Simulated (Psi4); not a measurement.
# PBE0/def2-SVP run of GeF4 (tetrafluorogermane)

What is the vertical ionisation energy of GeF4 (tetrafluorogermane) at PBE0/def2-SVP? 

Program for the calculation: Psi4 1.11.

5 further runs of the same task are left out: 5 that didn't finish.

### 1 Starting point

The species is GeF4 (5 atoms), meant as a singlet with charge 0. SMILES: `[F][Ge]([F])([F])[F]`. Geometry: relaxed at PBE0-D4/def2-TZVP.

Bond lengths: F1–Ge2 1.691 Å, Ge2–F3 1.691 Å, Ge2–F4 1.692 Å, Ge2–F5 1.691 Å. Angles: F1–Ge2–F3 109.5°, F1–Ge2–F4 109.5°, F1–Ge2–F5 109.5°, F3–Ge2–F4 109.5°, F3–Ge2–F5 109.5°, F4–Ge2–F5 109.5°.

### 2 Energy and forces at PBE0/def2-SVP

input.json

```json
{
 "schema_name": "qcschema_input",
 "schema_version": 1,
 "molecule": {
  "schema_name": "qcschema_molecule",
  "schema_version": 2,
  "symbols": ["F", "Ge", "F", "F", "F"],
  "geometry": [-0.85884273, 0.18037436, 3.07363954, 0.0, 0.0, 0.0, 2.41539124, -2.07032725, -0.31152135, -2.48699296, -0.99392035, -1.74484082, 0.93044445, 2.88389214, -1.01727737],
  "molecular_charge": 0,
  "molecular_multiplicity": 1,
  "fix_symmetry": "c1",
  "fix_com": true,
  "fix_orientation": true
 },
 "driver": "gradient",
 "model": {
  "method": "pbe0",
  "basis": "def2-SVP"
 },
 "keywords": {
  "puream": true,
  "e_convergence": 1e-09,
  "d_convergence": 1e-08,
  "scf_type": "pk",
  "dft_radial_points": 99,
  "dft_spherical_points": 590,
  "scf_properties": ["MAYER_INDICES", "WIBERG_LOWDIN_INDICES", "QUADRUPOLE"]
 }
}
```

Run with:

```sh
$ psi4 --qcschema input.json -n 1 --memory 2200MB
```

stdout, shortened:

```text
[...]
  Running in c1 symmetry.
[...]
  Nuclear repulsion =  453.504144991103203
[...]
  Multiplicity = 1
[...]
  Nalpha       = 34
  Nbeta        = 34
[...]
    Number of basis functions: 88
[...]
   @RKS iter   1: -2474.26059273169449   -2.51184e+00   2.60827e-02 DIIS/ADIIS
[...]
   @RKS iter  10: -2475.29569477174982   -7.27596e-12   8.84109e-09 DIIS
[...]
    Orbital Energies [Eh]
    ---------------------
    Doubly Occupied:
       1A   -399.191597     2A    -50.025371     3A    -44.520065
       4A    -44.520065     5A    -44.520065     6A    -24.808033
       7A    -24.807977     8A    -24.807976     9A    -24.807975
      10A     -6.423453    11A     -4.581034    12A     -4.581033
      13A     -4.581033    14A     -1.394674    15A     -1.394673
      16A     -1.394672    17A     -1.375787    18A     -1.375786
      19A     -1.251285    20A     -1.202642    21A     -1.202641
      22A     -1.202637    23A     -0.641096    24A     -0.544053
      25A     -0.544051    26A     -0.544049    27A     -0.483815
      28A     -0.483812    29A     -0.475587    30A     -0.475586
      31A     -0.475585    32A     -0.459223    33A     -0.459222
      34A     -0.459221
[...]
  @RKS Final Energy: -2475.29569477174982
   => Energetics <=
    Nuclear Repulsion Energy =            453.5041449911032032
    One-Electron Energy =               -4353.5495163623218104
    Two-Electron Energy =                1515.7487848888677036
    DFT Exchange-Correlation Energy =     -90.9991082893989898
    Empirical Dispersion Energy =           0.0000000000000000
    VV10 Nonlocal Energy =                  0.0000000000000000
    Total Energy =                      -2475.2956947717498224
[...]
 Multipole Moments:
 ------------------------------------------------------------------------------------
     Multipole            Electronic (a.u.)      Nuclear  (a.u.)        Total (a.u.)
 ------------------------------------------------------------------------------------
 L = 1.  Multiply by 2.5417464519 to convert [e a0] to [Debye]
 Dipole X            :          0.0000036            0.0000000            0.0000036
 Dipole Y            :         -0.0001749            0.0001701           -0.0000048
 Dipole Z            :          0.0000037           -0.0000000            0.0000037
 Magnitude           :                                                    0.0000070
 L = 2.  Multiply by 1.3450342976 to convert [e a0^2] to [Debye ang]
 Quadrupole XX       :       -150.4108051          122.6032788          -27.8075263
 Quadrupole XY       :          0.0036321           -0.0035025            0.0001297
[...]
  -Total Gradient:
     Atom            X                  Y                   Z
    ------   -----------------  -----------------  -----------------
       1        0.001262966985    -0.000332590696    -0.004598874820
       2        0.000002354671     0.000002148366     0.000002397394
       3       -0.003602212750     0.003023006936     0.000429901339
       4        0.003738437131     0.001518733266     0.002597459297
       5       -0.001377751692    -0.004340841509     0.001569631312
[...]
```

The result, in JSON:

```text
{
 "driver": "gradient",
 "model": {
  "method": "pbe0",
  "basis": "def2-SVP"
 },
 "success": true,
 "return_result": [0.001262966985330384, -0.0003325906959981712, -0.004598874820101406, 2.3546709877979537e-06, 2.148366420690886e-06, 2.3973941110576165e-06, -0.0036022127497266077, 0.0030230069359957756, 0.0004299013392482544, 0.003738437130633876, 0.0015187332657568692, 0.0025974592965986587, -0.0013777516921938265, -0.0043408415092914265, 0.0015696313120909522],
 "properties": {
  "calcinfo_nbasis": 88,
  "calcinfo_nmo": 88,
  "calcinfo_nalpha": 34,
  "calcinfo_nbeta": 34,
  "calcinfo_natom": 5,
  "nuclear_repulsion_energy": 453.5041449911032,
  "return_energy": -2475.29569477175,
  "return_gradient": [0.001262966985330384, -0.0003325906959981712, -0.004598874820101406, 2.3546709877979537e-06, 2.148366420690886e-06, 2.3973941110576165e-06, -0.0036022127497266077, 0.0030230069359957756, 0.0004299013392482544, 0.003738437130633876, 0.0015187332657568692, 0.0025974592965986587, -0.0013777516921938265, -0.0043408415092914265, 0.0015696313120909522],
  "scf_one_electron_energy": -4353.549516362322,
  "scf_two_electron_energy": 1515.7487848888677,
  "scf_xc_energy": -90.99910828939899,
  "scf_dipole_moment": [3.6188342811271923e-06, -4.757806603084003e-06, 3.67190089023417e-06],
  "scf_total_energy": -2475.29569477175,
  "scf_total_gradient": [0.001262966985330384, -0.0003325906959981712, -0.004598874820101406, 2.3546709877979537e-06, 2.148366420690886e-06, 2.3973941110576165e-06, -0.0036022127497266077, 0.0030230069359957756, 0.0004299013392482544, 0.003738437130633876, 0.0015187332657568692, 0.0025974592965986587, -0.0013777516921938265, -0.0043408415092914265, 0.0015696313120909522],
  "scf_iterations": 10
 }
}
```

Wall time 17 s (1 thread of AMD EPYC 7R43 (Zen 3), shared host); peak memory 0.83 GiB.

### 3 The doublet cation

f4ge.xyz

```xyz
5
F4Ge
F     -0.454480     0.095450     1.626500
Ge     0.000000     0.000000     0.000000
F      1.278170    -1.095570    -0.164850
F     -1.316060    -0.525960    -0.923330
F      0.492370     1.526090    -0.538320
```

job.py

```python
import psi4

psi4.set_memory(2200000000)
psi4.set_num_threads(1)
psi4.set_output_file('psi4.out', False)

with open('f4ge.xyz') as f:
    atoms = ''.join(f.readlines()[2:])
mol = psi4.geometry('1 2\n' + atoms + 'symmetry c1')

psi4.set_options({
    'basis': 'def2-SVP',
    'reference': 'uks',
    'puream': True,
    'e_convergence': 1e-09,
    'd_convergence': 1e-08,
    'scf_type': 'pk',
    'dft_radial_points': 99,
    'dft_spherical_points': 590,
    'maxiter': 100,
})

energy_value, wavefunction = psi4.gradient("pbe0", molecule=mol, return_wfn=True)
print('gradient / Eh bohr^-1')
print(energy_value.np.round(6))
print(f'energy = {wavefunction.energy():.10f} Eh')
```

Run with:

```sh
$ python job.py
```

psi4.out, shortened:

```text
[...]
  Running in c1 symmetry.
[...]
  Nuclear repulsion =  453.504144493716979
[...]
  Multiplicity = 2
[...]
  Nalpha       = 34
  Nbeta        = 33
[...]
    Number of basis functions: 88
[...]
   @UKS iter   1: -2473.68706381936363   -1.93831e+00   2.62457e-02 ADIIS/DIIS
[...]
   @UKS iter  46: -2474.73784371294050   -5.00222e-12   3.33518e-09 DIIS
[...]
   @S^2 Observed:                7.565596824E-01
[...]
  @UKS Final Energy: -2474.73784371294050
   => Energetics <=
    Nuclear Repulsion Energy =            453.5041444937169786
    One-Electron Energy =               -4333.4475294712483446
    Two-Electron Energy =                1495.8221513051059901
    DFT Exchange-Correlation Energy =     -90.6166100405149564
    Empirical Dispersion Energy =           0.0000000000000000
    VV10 Nonlocal Energy =                  0.0000000000000000
    Total Energy =                      -2474.7378437129405029
[...]
 Multipole Moments:
 ------------------------------------------------------------------------------------
     Multipole            Electronic (a.u.)      Nuclear  (a.u.)        Total (a.u.)
 ------------------------------------------------------------------------------------
 L = 1.  Multiply by 2.5417464519 to convert [e a0] to [Debye]
 Dipole X            :          0.0000186            0.0000000            0.0000186
 Dipole Y            :         -0.0000738            0.0000072           -0.0000666
 Dipole Z            :          0.0000256            0.0000000            0.0000256
 Magnitude           :                                                    0.0000737
[...]
  -Total Gradient:
     Atom            X                  Y                   Z
    ------   -----------------  -----------------  -----------------
       1        0.002497486522    -0.001718153263    -0.016923830723
       2        0.000004029037    -0.000003762221     0.000004595986
       3       -0.011579916129     0.012593374971     0.000789670633
       4        0.012024722175     0.005221003497     0.011140118537
       5       -0.002922458878    -0.016224227605     0.004989154363
[...]
```

Standard output:

```text
gradient / Eh bohr^-1
[[ 2.4970e-03 -1.7180e-03 -1.6924e-02]
 [ 4.0000e-06 -4.0000e-06  5.0000e-06]
 [-1.1580e-02  1.2593e-02  7.9000e-04]
 [ 1.2025e-02  5.2210e-03  1.1140e-02]
 [-2.9220e-03 -1.6224e-02  4.9890e-03]]
energy = -2474.7378437129 Eh
```

Wall time 69 s (1 thread of AMD EPYC 7R43 (Zen 3), shared host); peak memory 0.83 GiB.

### 4 Outcome

Level: PBE0/def2-SVP.

| quantity | value |
| --- | --- |
| singlet GeF4: total energy | -2475.29569 Eh |
| singlet GeF4: dipole moment | 0.00 D |
| singlet GeF4: HOMO energy | -12.50 eV |
| singlet GeF4: LUMO energy | -1.64 eV |
| singlet GeF4: HOMO–LUMO gap | 10.86 eV |
| singlet GeF4: largest force on an atom | 0.248 eV/Å |
| doublet cation: total energy | -2474.73784 Eh |
| doublet cation: HOMO energy (highest over α and β) | -19.61 eV |
| doublet cation: LUMO energy (lowest over α and β) | -17.86 eV |
| doublet cation: ⟨S²⟩ | 0.757 |
| doublet cation: largest force on an atom | 0.886 eV/Å |
| vertical ionisation energy (to the doublet cation) | 15.180 eV |

In words: The vertical ionisation energy comes to 15.18 eV (1465 kJ/mol). −ε(HOMO) before ionisation, 12.50 eV, is 2.68 eV below this ionisation energy.
